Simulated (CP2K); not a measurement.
**CH6BNOS2 (SMILES NBSSCO) at IPEA1-xTB**

What is the vertical electron affinity of CH6BNOS2 at IPEA1-xTB? The job is set up through an ASE script.

The calculation is run with CP2K 2026.2.

3 further runs of the same task are left out: 3 set aside as unsound or not needed.

### Step 1. The structure to begin with

The species is CH6BNOS2 (12 atoms), meant as a singlet with charge 0. SMILES: `NBSSCO`. Geometry: a rough force-field guess. This is one conformer, not always the lowest.

Bond lengths: N1–B2 1.561 Å, B2–S3 1.912 Å, S3–S4 2.204 Å, S4–C5 1.781 Å, C5–O6 1.417 Å, N1–H7 1.044 Å, N1–H8 1.070 Å, B2–H9 1.225 Å, C5–H10 1.100 Å, C5–H11 1.141 Å, O6–H12 1.004 Å. Some angles: N1–B2–S3 121.9°, B2–S3–S4 90.2°, S3–S4–C5 93.5°, S4–C5–O6 112.4°, N1–B2–H9 118.6°, S3–B2–H9 119.5°, B2–N1–H7 103.1°, B2–N1–H8 103.2°, S4–C5–H10 108.7°, S4–C5–H11 110.4°.

### Step 2. Energy and gradient at IPEA1-xTB

Contents of calc.py:

```python
import numpy as np
from ase import Atoms
from ase.calculators.cp2k import CP2K

atoms = Atoms(['N', 'B', 'S', 'S', 'C', 'O', 'H', 'H', 'H', 'H', 'H', 'H'],
              positions=[(0.053700, -2.990200, 0.072900),
                         (-0.165400, -1.562100, 0.662900),
                         (-1.452400, -0.353000, -0.069300),
                         (0.082300, 0.481300, -1.412800),
                         (0.471900, 1.826800, -0.313000),
                         (-0.608300, 2.731900, -0.162900),
                         (-0.902700, -3.407900, 0.101300),
                         (0.284200, -2.798000, -0.953700),
                         (0.502400, -1.219100, 1.630300),
                         (1.341000, 2.369400, -0.713700),
                         (0.754000, 1.428100, 0.718300),
                         (-0.283800, 3.437700, 0.473700)])
atoms.set_cell([12.8, 16.8, 13.0])
atoms.center()
cp2k_input = """
&FORCE_EVAL
   METHOD QUICKSTEP
   &DFT
      &QS
         METHOD XTB
         EPS_DEFAULT 1.0E-10
         &XTB
            GFN_TYPE TBLITE
            &TBLITE
               METHOD IPEA1
            &END TBLITE
            CHECK_ATOMIC_CHARGES F
         &END XTB
      &END QS
      &POISSON
         PERIODIC NONE
         POISSON_SOLVER ANALYTIC
      &END POISSON
      &SCF
         SCF_GUESS ATOMIC
         EPS_SCF 1.0E-06
         MAX_SCF 150
         ADDED_MOS 2
         &DIAGONALIZATION
            ALGORITHM STANDARD
         &END DIAGONALIZATION
         &MIXING
            METHOD DIRECT_P_MIXING
            ALPHA 0.4
         &END MIXING
         &SMEAR ON
            METHOD FERMI_DIRAC
            ELECTRONIC_TEMPERATURE [K] 300
         &END SMEAR
      &END SCF
      &PRINT
         &MOMENTS
            PERIODIC F
            REFERENCE COM
            MAX_MOMENT 1
         &END MOMENTS
         &MO ON
            ENERGIES T
            OCCUPATION_NUMBERS T
            NDIGITS 6
            &EACH
               QS_SCF 0
            &END EACH
            ADD_LAST NUMERIC
         &END MO
         &HIRSHFELD OFF
         &END HIRSHFELD
      &END PRINT
   &END DFT
   &SUBSYS
   &END SUBSYS
&END FORCE_EVAL
"""
calc = CP2K(command="cp2k.psmp -s", label="qs", inp=cp2k_input, basis_set=None, basis_set_file=None, potential_file=None, pseudo_potential=None, xc=None, cutoff=None, max_scf=None, charge=None, uks=False,
            force_eval_method=None, print_level="LOW", poisson_solver=None, stress_tensor=False)
atoms.calc = calc
e = atoms.get_potential_energy()
f = atoms.get_forces()
print(f"energy = {e:.6f} eV")
print("forces (eV/angstrom):")
for s, v in zip(atoms.get_chemical_symbols(), f):
    print(f"{s:2s} {v[0]:10.5f} {v[1]:10.5f} {v[2]:10.5f}")
```

Run with:

```sh
$ OMP_NUM_THREADS=1 python calc.py
```

Log:

```text
energy = -637.267363 eV
forces (eV/angstrom):
N    -1.24491    4.21897   -0.34510
B     0.94178   -1.42854   -0.45559
S     2.03571   -0.52531   -0.87057
S    -1.74168   -0.87209    1.92261
C     0.27649    1.22121    2.15875
O     1.29289    0.10202    0.68970
H     0.81477   -0.10542   -0.56912
H    -0.58750   -0.93016    1.57219
H    -0.73794   -0.21960   -1.07883
H     0.01916   -0.46857   -0.15951
H    -0.21433    0.24897   -1.61196
H    -0.85445   -1.24148   -1.25257
```

qs.out:

```text
CP2K| version string:                                       CP2K version 2026.2
 CP2K| Input file name                                                    qs.inp

 GLOBAL| Basis set file name                                           BASIS_SET
 GLOBAL| Potential file name                                           POTENTIAL
 GLOBAL| Coordinate file name                                      __STD_INPUT__
 GLOBAL| Method name                                                        CP2K
 GLOBAL| Project name                                                         qs
 GLOBAL| Run type                                                   ENERGY_FORCE
 GLOBAL| FFT library                                                       FFTW3
 GLOBAL| Diagonalization library                                       ScaLAPACK
 GLOBAL| Global print level                                                  LOW
 GLOBAL| Total number of message passing processes                             1
 GLOBAL| Number of threads for this process                                    1
 GLOBAL| CPU model name                                                  UNKNOWN

 GENERATE|  Preliminary Number of Bonds generated:                             0
 GENERATE|  Achieved consistency in connectivity generation.

 *** WARNING in qs_kind_types.F:2330 :: Information provided in the input ***
[... 8 lines left out ...]
 *** WARNING in qs_kind_types.F:2330 :: Information provided in the input ***
[... 65 lines left out ...]
  Step     Update method      Time    Convergence         Total energy    Change
[... 22 lines left out ...]
  Repulsive potential energy:                                   0.15601187938532
[... 2 lines left out ...]
  Non-self consistent dispersion energy:                       -0.00493658753322
[... 4 lines left out ...]
  Total energy:                                               -23.41914569217794
[... 3 lines left out ...]
 TB_DIPOLE| Ref. Point [Bohr]      11.47246483      16.01149074      11.39505476
[... 2 lines left out ...]
 TB_DIPOLE| Derivative [a.u.]       0.00000000       0.00000000       0.00000000
[... 39 lines left out ...]
 -------------------------------------------------------------------------------
```

Wall time 1.4 s (1 thread of Arm Neoverse N1, shared host); peak memory 0.14 GiB.

### Step 3. The doublet anion

Contents of job.py:

```python
import numpy as np
from ase import Atoms
from ase.calculators.cp2k import CP2K

atoms = Atoms(['N', 'B', 'S', 'S', 'C', 'O', 'H', 'H', 'H', 'H', 'H', 'H'],
              positions=[(0.053700, -2.990200, 0.072900),
                         (-0.165400, -1.562100, 0.662900),
                         (-1.452400, -0.353000, -0.069300),
                         (0.082300, 0.481300, -1.412800),
                         (0.471900, 1.826800, -0.313000),
                         (-0.608300, 2.731900, -0.162900),
                         (-0.902700, -3.407900, 0.101300),
                         (0.284200, -2.798000, -0.953700),
                         (0.502400, -1.219100, 1.630300),
                         (1.341000, 2.369400, -0.713700),
                         (0.754000, 1.428100, 0.718300),
                         (-0.283800, 3.437700, 0.473700)])
atoms.set_cell([12.8, 16.8, 13.0])
atoms.center()
cp2k_input = """
&FORCE_EVAL
  METHOD Quickstep
  &DFT
    CHARGE -1
    MULTIPLICITY 2
    UNRESTRICTED_KOHN_SHAM T
    &QS
      METHOD XTB
      EPS_DEFAULT 1.0E-10
      &XTB
        GFN_TYPE TBLITE
        &TBLITE
          METHOD IPEA1
        &END TBLITE
        CHECK_ATOMIC_CHARGES F
      &END XTB
    &END QS
    &POISSON
      PERIODIC NONE
      POISSON_SOLVER ANALYTIC
    &END POISSON
    &SCF
      SCF_GUESS ATOMIC
      EPS_SCF 1.0E-06
      MAX_SCF 150
      ADDED_MOS 4
      &DIAGONALIZATION
        ALGORITHM STANDARD
      &END DIAGONALIZATION
      &MIXING
        METHOD DIRECT_P_MIXING
        ALPHA 0.4
      &END MIXING
      &SMEAR ON
        METHOD FERMI_DIRAC
        ELECTRONIC_TEMPERATURE [K] 300
      &END SMEAR
    &END SCF
    &PRINT
      &MOMENTS
        PERIODIC F
        REFERENCE COM
        MAX_MOMENT 1
      &END MOMENTS
      &MO ON
        ENERGIES T
        OCCUPATION_NUMBERS T
        NDIGITS 6
        &EACH
          QS_SCF 0
        &END EACH
        ADD_LAST NUMERIC
      &END MO
      &HIRSHFELD OFF
      &END HIRSHFELD
    &END PRINT
  &END DFT
  &SUBSYS
  &END SUBSYS
&END FORCE_EVAL
"""
calc = CP2K(command="cp2k.psmp -s", label="mol", inp=cp2k_input, basis_set=None, basis_set_file=None, potential_file=None, pseudo_potential=None, xc=None, cutoff=None, max_scf=None, charge=None, uks=False,
            force_eval_method=None, print_level="LOW", poisson_solver=None, stress_tensor=False)
atoms.calc = calc
print("E / eV:", round(atoms.get_potential_energy(), 6))
forces = atoms.get_forces()
print(np.array2string(forces, precision=5, suppress_small=True))
print("largest force / (eV/A): %.4f" % np.linalg.norm(forces, axis=1).max())
```

Run with:

```sh
$ OMP_NUM_THREADS=1 python job.py
```

Log:

```text
E / eV: -643.576864
[[-1.27872  3.07755 -0.72342]
 [-0.64343  0.41582  0.00596]
 [ 1.32594 -2.79912  1.7739 ]
 [ 0.40749  0.9726  -0.90243]
 [ 0.2391   0.74435  1.78415]
 [ 1.24711  0.41906  0.80165]
 [ 0.99271 -0.25297 -0.61297]
 [-0.58501 -0.96539  1.48477]
 [-0.66897 -0.26363 -0.96333]
 [ 0.0821  -0.34296 -0.01472]
 [-0.21023  0.24781 -1.36828]
 [-0.9081  -1.25313 -1.26527]]
largest force / (eV/A): 3.5693
```

mol.out:

```text
CP2K| version string:                                       CP2K version 2026.2
 CP2K| Input file name                                                   mol.inp

 GLOBAL| Basis set file name                                           BASIS_SET
 GLOBAL| Potential file name                                           POTENTIAL
 GLOBAL| Coordinate file name                                      __STD_INPUT__
 GLOBAL| Method name                                                        CP2K
 GLOBAL| Project name                                                        mol
 GLOBAL| Run type                                                   ENERGY_FORCE
 GLOBAL| FFT library                                                       FFTW3
 GLOBAL| Diagonalization library                                       ScaLAPACK
 GLOBAL| Global print level                                                  LOW
 GLOBAL| Total number of message passing processes                             1
 GLOBAL| Number of threads for this process                                    1
 GLOBAL| CPU model name                                                  UNKNOWN

 GENERATE|  Preliminary Number of Bonds generated:                             0
 GENERATE|  Achieved consistency in connectivity generation.

 *** WARNING in qs_kind_types.F:2330 :: Information provided in the input ***
[... 8 lines left out ...]
 *** WARNING in qs_kind_types.F:2330 :: Information provided in the input ***
[... 73 lines left out ...]
  Step     Update method      Time    Convergence         Total energy    Change
[... 26 lines left out ...]
  Repulsive potential energy:                                   0.15601187938532
[... 2 lines left out ...]
  Non-self consistent dispersion energy:                       -0.00493658753322
[... 4 lines left out ...]
  Total energy:                                               -23.65101559879031
[... 3 lines left out ...]
 TB_DIPOLE| Ref. Point [Bohr]      11.47246483      16.01149074      11.39505476
[... 2 lines left out ...]
 TB_DIPOLE| Derivative [a.u.]       0.00000000       0.00000000       0.00000000
[... 49 lines left out ...]
 -------------------------------------------------------------------------------
```

Wall time 1.5 s (1 thread of Arm Neoverse N1, shared host); peak memory 0.14 GiB.

### Step 4. Results

Level: IPEA1-xTB.

| quantity | value |
| --- | --- |
| singlet CH6BNOS2: total energy | -23.41915 Eh |
| singlet CH6BNOS2: dipole moment (from atomic charges alone) | 1.54 D |
| singlet CH6BNOS2: HOMO energy | -11.28 eV |
| singlet CH6BNOS2: LUMO energy | -8.70 eV |
| singlet CH6BNOS2: HOMO–LUMO gap | 2.58 eV |
| doublet anion: total energy | -23.65102 Eh |
| doublet anion: HOMO energy (highest over α and β) | -3.97 eV |
| doublet anion: LUMO energy (lowest over α and β) | -3.71 eV |
| vertical electron affinity (to the doublet anion) | 6.310 eV |

**Reading.** At fixed nuclei the extra electron is bound by 6.31 eV (609 kJ/mol). No empirical shift is applied, and without it xTB methods put this difference several eV too high. The dipole (singlet CH6BNOS2) comes from point charges on the atoms alone, without atomic dipoles, so it is partial.
